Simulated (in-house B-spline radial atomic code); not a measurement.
# Mt⁺: binding energies from hole states

Aim: the cost of two holes at once in Mt⁺, against the sum of the two single holes.

The numbers are computed with in-house B-spline radial atomic code version 1 (Dirac-Hartree-Fock, average of configuration, Fermi nucleus, basis-set limit), except any that are marked as measured or tabulated.

**1. The system**

- element: meitnerium (Z = 109)
- charge: +1
- electrons: 108
- configuration: [Rn] 5f14 6d6 7s2
- Hamiltonian: Dirac-Coulomb
- nucleus: Fermi, rms radius 6.020 fm

Outer shells as boxes (Hund's rule):

[Rn] 5f14 6d6 7s2
```
[Rn] core
5f [↑↓][↑↓][↑↓][↑↓][↑↓][↑↓][↑↓]
6d [↑↓][↑ ][↑ ][↑ ][↑ ]
7s [↑↓]
```

The boxes draw the filling by Hund's rule, which heavy ions in jj coupling don't follow; these runs average over all states of the configuration.

The configuration is taken from the isoelectronic series, and need not be the lowest at this charge.

The run's settings:

```ini
Z = 109
electrons = 108.0
configuration = [Rn] 5f14 6d6 7s2
hamiltonian = dirac
method = hf
spin_polarised = False
nucleus = fermi
rms_radius = 6.019619753085271
mass_number = 277
atomic_mass = 277.153525
speed_of_light = 137.035999084
```

The reference is known from an earlier run: -43925.347367 hartree in all. Up to eight levels, counted from the top:

```csv
orbital,occupation,energy (eV),<r> (bohr)
6s1/2,2,-139.48,1.012
6p1/2,2,-100.84,1.089
5f5/2,6,-76.431,0.7644
5f7/2,8,-71.280,0.7831
6p3/2,4,-64.616,1.329
6d3/2,2.4,-21.533,1.782
6d5/2,3.6,-19.338,1.907
7s1/2,2,-18.909,2.584
```

Single holes known from earlier runs (ΔSCF): 1s 178689.3 eV, 3p1/2 9157.93 eV, 4s 2760.26 eV, 6s 135.63 eV, 6p3/2 62.285 eV.

**2. The 4s and 6s holes**

Changes to the settings of step 1:

```diff
@@ -1,4 +1,4 @@
 Z = 109
-electrons = 108.0
-configuration = [Rn] 5f14 6d6 7s2
+electrons = 106.0
+configuration = 1s2 2s2 2p6 3s2 3p6 3d10 4s1 4p6 4d10 4f14 5s2 5p6 5d10 5f14 6s1 6p6 6d6 7s2
 hamiltonian = dirac
```

Main fields of the result record, rounded:

```text
status: converged
scf [iteration, energy, orbital gradient]:
  - [1, -43808.3414368, 3.57]
  - [2, -43816.9978734, 0.233]
  - [3, -43818.1766381, 0.171]
  - [4, -43818.2558183, 0.0965]
  - [5, -43818.2660282, 0.0119]
  - [6, -43818.2669097, 0.00547]
  - [7, -43818.2669305, 0.00391]
  - [8, -43818.266946, 0.000499]
  - [9, -43818.2669473, 0.000359]
  - [10, -43818.2669473, 2.1e-05]
  - [11, -43818.2669473, 4.89e-06]
  - [12, -43818.2669473, 1.14e-06]
  - [13, -43818.2669473, 1.04e-07]
energy [hartree]: {"total": -43818.2669473, "kinetic": 60592.8470182, "nuclear": -119330.136655, "coulomb": 15548.4157421, "exact_exchange": -629.393052191}
breit [hartree]: {"gaunt": 79.35599, "retardation": -8.096578, "frequency_dependence": -2.264921}
qed [hartree]: {"self_energy": 74.61636, "uehling": -25.21594, "wichmann_kroll": 1.568603}
recoil [hartree]: 0.04334795
total_with_corrections [hartree]: -43698.2600872
orbitals [hartree, bohr; first row names the columns]:
  - ["name", "occ", "eps", "<r>"]
  - ["1s1/2", 2.0, -6575.2942, 0.010342]
  - ["2s1/2", 2.0, -1329.3039, 0.042438]
  - ["2p1/2", 2.0, -1290.913, 0.033247]
  - ["2p3/2", 4.0, -948.9109, 0.046061]
  - ["3s1/2", 2.0, -359.37546, 0.11206]
  - ["3p1/2", 2.0, -341.35834, 0.1039]
  - ["3p3/2", 4.0, -258.53908, 0.12661]
  - ["3d3/2", 4.0, -230.77192, 0.10823]
  - ["3d5/2", 6.0, -216.20504, 0.11452]
  - ["4s1/2", 1.0, -104.46532, 0.24188]
  - ["4p1/2", 2.0, -95.848736, 0.23604]
  - ["4p3/2", 4.0, -72.187891, 0.27698]
  - ["4d3/2", 4.0, -58.829442, 0.26852]
  - ["4d5/2", 6.0, -54.856513, 0.2797]
  - ["4f5/2", 6.0, -37.185153, 0.25895]
  - ["4f7/2", 8.0, -36.037086, 0.26413]
  - ["5s1/2", 2.0, -28.447496, 0.47958]
  - ["5p1/2", 2.0, -24.601266, 0.48851]
  - ["5p3/2", 4.0, -17.939549, 0.56789]
  - ["5d3/2", 4.0, -12.180217, 0.60405]
  - ["5d5/2", 6.0, -11.185771, 0.62884]
  - ["5f5/2", 6.0, -4.2929194, 0.73543]
  - ["5f7/2", 8.0, -4.0884691, 0.75193]
  - ["6s1/2", 1.0, -6.9698262, 0.99626]
  - ["6p1/2", 2.0, -4.8728611, 1.0604]
  - ["6p3/2", 4.0, -3.453607, 1.2782]
  - ["6d3/2", 2.4, -1.7740827, 1.5837]
  - ["6d5/2", 3.6, -1.6629495, 1.6694]
  - ["7s1/2", 2.0, -1.4634635, 2.2583]
sum_r [bohr^k]: {"-1": 1095.44, "1": 54.03781, "2": 59.18568}
energy_minus_base [hartree]: 107.080419
energy_minus_base_with_corrections [hartree]: 106.598782
```

Run time: 1.9 s. Hardware: 1 thread, shared host.

energy_minus_base is the energy less that of the reference run.

**3. The 3p1/2 and 6p3/2 holes**

In configurations, a minus sign after the shell means j = l − 1/2 and a plus sign j = l + 1/2; the count of electrons follows.

The run's settings:

```ini
Z = 109
electrons = 106.0
configuration = 1s2 2s2 2p6 3s2 3p-1 3p+4 3d10 4s2 4p6 4d10 4f14 5s2 5p6 5d10 5f14 6s2 6p-2 6p+3 6d6 7s2
hamiltonian = dirac
method = hf
spin_polarised = False
nucleus = fermi
rms_radius = 6.019619753085271
mass_number = 277
atomic_mass = 277.153525
speed_of_light = 137.035999084
```

Results of the run:

```text
status: converged
scf [iteration, energy, orbital gradient]:
  - [1, -43577.95315, 4.06]
  - [2, -43584.5709199, 0.225]
  - [3, -43585.8707811, 0.129]
  - [4, -43585.9297145, 0.0559]
  - [5, -43585.9371265, 0.0111]
  - [6, -43585.9377453, 0.00127]
  - [7, -43585.9377663, 0.000623]
  - [8, -43585.9377741, 8.59e-05]
  - [9, -43585.9377743, 4.91e-06]
  - [10, -43585.9377743, 9.29e-07]
energy [hartree]: {"total": -43585.9377743, "kinetic": 60152.4999479, "nuclear": -118569.455125, "coulomb": 15453.2265781, "exact_exchange": -622.209175318}
breit [hartree]: {"gaunt": 77.93575, "retardation": -7.976793, "frequency_dependence": -2.310182}
qed [hartree]: {"self_energy": 74.70162, "uehling": -25.2364, "wichmann_kroll": 1.567465}
recoil [hartree]: 0.04424999
total_with_corrections [hartree]: -43467.2120636
orbitals [hartree, bohr; first row names the columns]:
  - ["name", "occ", "eps", "<r>"]
  - ["1s1/2", 2.0, -6581.8495, 0.01034]
  - ["2s1/2", 2.0, -1333.6913, 0.042404]
  - ["2p1/2", 2.0, -1295.0162, 0.033256]
  - ["2p3/2", 4.0, -953.07759, 0.04602]
  - ["3s1/2", 2.0, -361.19309, 0.11174]
  - ["3p1/2", 1.0, -344.13696, 0.10394]
  - ["3p3/2", 4.0, -260.36191, 0.12624]
  - ["3d3/2", 4.0, -232.53225, 0.10781]
  - ["3d5/2", 6.0, -218.40318, 0.11403]
  - ["4s1/2", 2.0, -105.28111, 0.2393]
  - ["4p1/2", 2.0, -96.44963, 0.23497]
  - ["4p3/2", 4.0, -72.69771, 0.27567]
  - ["4d3/2", 4.0, -59.189636, 0.26709]
  - ["4d5/2", 6.0, -55.193027, 0.27819]
  - ["4f5/2", 6.0, -37.418475, 0.25709]
  - ["4f7/2", 8.0, -36.28967, 0.26208]
  - ["5s1/2", 2.0, -28.467098, 0.47817]
  - ["5p1/2", 2.0, -24.538086, 0.48764]
  - ["5p3/2", 4.0, -17.89614, 0.56783]
  - ["5d3/2", 4.0, -12.124106, 0.60312]
  - ["5d5/2", 6.0, -11.130288, 0.62775]
  - ["5f5/2", 6.0, -4.2120593, 0.73632]
  - ["5f7/2", 8.0, -4.0113597, 0.75198]
  - ["6s1/2", 2.0, -6.304862, 0.98869]
  - ["6p1/2", 2.0, -4.8755958, 1.0603]
  - ["6p3/2", 3.0, -3.4681732, 1.2754]
  - ["6d3/2", 2.4, -1.7547893, 1.5923]
  - ["6d5/2", 3.6, -1.623289, 1.6882]
  - ["7s1/2", 2.0, -1.4613018, 2.2695]
sum_r [bohr^k]: {"-1": 1088.463, "1": 53.90972, "2": 58.83553}
energy_minus_base [hartree]: 339.409592
energy_minus_base_with_corrections [hartree]: 337.646806
```

It took 1.6 s on 1 thread, shared host.

**4. The 1s and 1s holes**

The run's settings:

```ini
Z = 109
electrons = 106.0
configuration = 2s2 2p6 3s2 3p6 3d10 4s2 4p6 4d10 4f14 5s2 5p6 5d10 5f14 6s2 6p6 6d6 7s2
hamiltonian = dirac
method = hf
spin_polarised = False
nucleus = fermi
rms_radius = 6.019619753085271
mass_number = 277
atomic_mass = 277.153525
speed_of_light = 137.035999084
```

Results of the run:

```text
status: converged
scf [iteration, energy, orbital gradient]:
  - [1, -30696.6361488, 2.34]
  - [2, -30701.4127572, 0.426]
  - [3, -30706.2709383, 0.051]
  - [4, -30706.3497707, 0.0145]
  - [5, -30706.3544519, 0.00389]
  - [6, -30706.354785, 0.00229]
  - [7, -30706.3549014, 0.000473]
  - [8, -30706.3549052, 7.21e-05]
  - [9, -30706.3549053, 1.08e-05]
  - [10, -30706.3549053, 6.2e-07]
energy [hartree]: {"total": -30706.3549053, "kinetic": 39575.139694, "nuclear": -84469.1457493, "coulomb": 14723.63351, "exact_exchange": -535.982360078}
breit [hartree]: {"gaunt": 28.51863, "retardation": -3.029002, "frequency_dependence": -0.1747935}
qed [hartree]: {"self_energy": 22.03042, "uehling": -6.567111, "wichmann_kroll": 0.4068209}
recoil [hartree]: 0.03875465
total_with_corrections [hartree]: -30665.131187
orbitals [hartree, bohr; first row names the columns]:
  - ["name", "occ", "eps", "<r>"]
  - ["2s1/2", 2.0, -1373.67, 0.041757]
  - ["2p1/2", 2.0, -1353.0304, 0.032325]
  - ["2p3/2", 4.0, -986.36301, 0.045191]
  - ["3s1/2", 2.0, -372.94223, 0.10993]
  - ["3p1/2", 2.0, -358.39589, 0.10118]
  - ["3p3/2", 4.0, -269.41405, 0.12398]
  - ["3d3/2", 4.0, -241.36444, 0.10568]
  - ["3d5/2", 6.0, -225.51833, 0.11208]
  - ["4s1/2", 2.0, -108.79505, 0.23556]
  - ["4p1/2", 2.0, -100.90711, 0.22998]
  - ["4p3/2", 4.0, -75.427924, 0.2709]
  - ["4d3/2", 4.0, -61.551914, 0.26224]
  - ["4d5/2", 6.0, -57.225198, 0.27361]
  - ["4f5/2", 6.0, -38.781683, 0.25314]
  - ["4f7/2", 8.0, -37.528096, 0.25843]
  - ["5s1/2", 2.0, -29.552401, 0.46983]
  - ["5p1/2", 2.0, -25.824543, 0.4761]
  - ["5p3/2", 4.0, -18.669344, 0.55604]
  - ["5d3/2", 4.0, -12.703592, 0.58997]
  - ["5d5/2", 6.0, -11.621272, 0.6152]
  - ["5f5/2", 6.0, -4.4309282, 0.71808]
  - ["5f7/2", 8.0, -4.2070348, 0.73492]
  - ["6s1/2", 2.0, -6.5830841, 0.97015]
  - ["6p1/2", 2.0, -5.1369731, 1.0301]
  - ["6p3/2", 4.0, -3.5874042, 1.2458]
  - ["6d3/2", 2.4, -1.8031324, 1.5516]
  - ["6d5/2", 3.6, -1.6816494, 1.6407]
  - ["7s1/2", 2.0, -1.4873722, 2.2297]
sum_r [bohr^k]: {"-1": 775.123, "1": 54.06231, "2": 57.94077}
energy_minus_base [hartree]: 13218.9925
energy_minus_base_with_corrections [hartree]: 13139.7277
```

Run time: 1.6 s. Hardware: 1 thread, shared host.

Radial density 4πr²n(r) and radial functions P(r) = rR(r):

```csv
r (bohr),4πr²n,6d5/2,7s1/2
0.00141,22.29,0.0000,0.0663
0.00222,32.27,0.0001,0.0762
0.00350,42.14,0.0005,0.0792
0.00551,48.94,0.0017,0.0665
0.00867,56.92,0.0056,0.0283
0.0136,90.34,0.0173,-0.0372
0.0215,171.1,0.0488,-0.1029
0.0338,220.3,0.1148,-0.0900
0.0532,186.8,0.2034,0.0530
0.0837,224.9,0.2002,0.1539
0.132,172.5,-0.0565,-0.0655
0.207,177.5,-0.3058,-0.1846
0.326,96.02,0.0624,0.2329
0.513,73.12,0.4537,0.0429
0.808,39.32,-0.1906,-0.4347
1.27,15.60,-0.8757,0.2286
2.00,4.826,-0.6823,0.8069
3.15,0.6335,-0.2064,0.4472
4.96,0.01021,-0.0187,0.0653
7.80,4.829e-06,-0.0003,0.0015
```

On the record's full grid the radial density has clear maxima near r = 0.034, 0.084, 0.21 bohr.

**5. Binding energies**

| two holes | ΔSCF (eV) | less the two single holes (eV) |
| --- | --- | --- |
| 4s and 6s | 2913.81 | 17.92 |
| 3p1/2 and 6p3/2 | 9235.81 | 15.59 |
| 1s and 1s | 359707.1 | 2328.50 |

Two holes cost more than the sum of each, because the second electron leaves a more charged ion. The excess runs from 15.6 eV (3p1/2 and 6p3/2) to 2328.5 eV (1s and 1s); it tends to be largest where both holes are compact. Two partly filled shells share a symmetry and can mix in the average, which may lower the energy, in these hole states: 4s and 6s. Values are for the free ion, measured from the vacuum level.
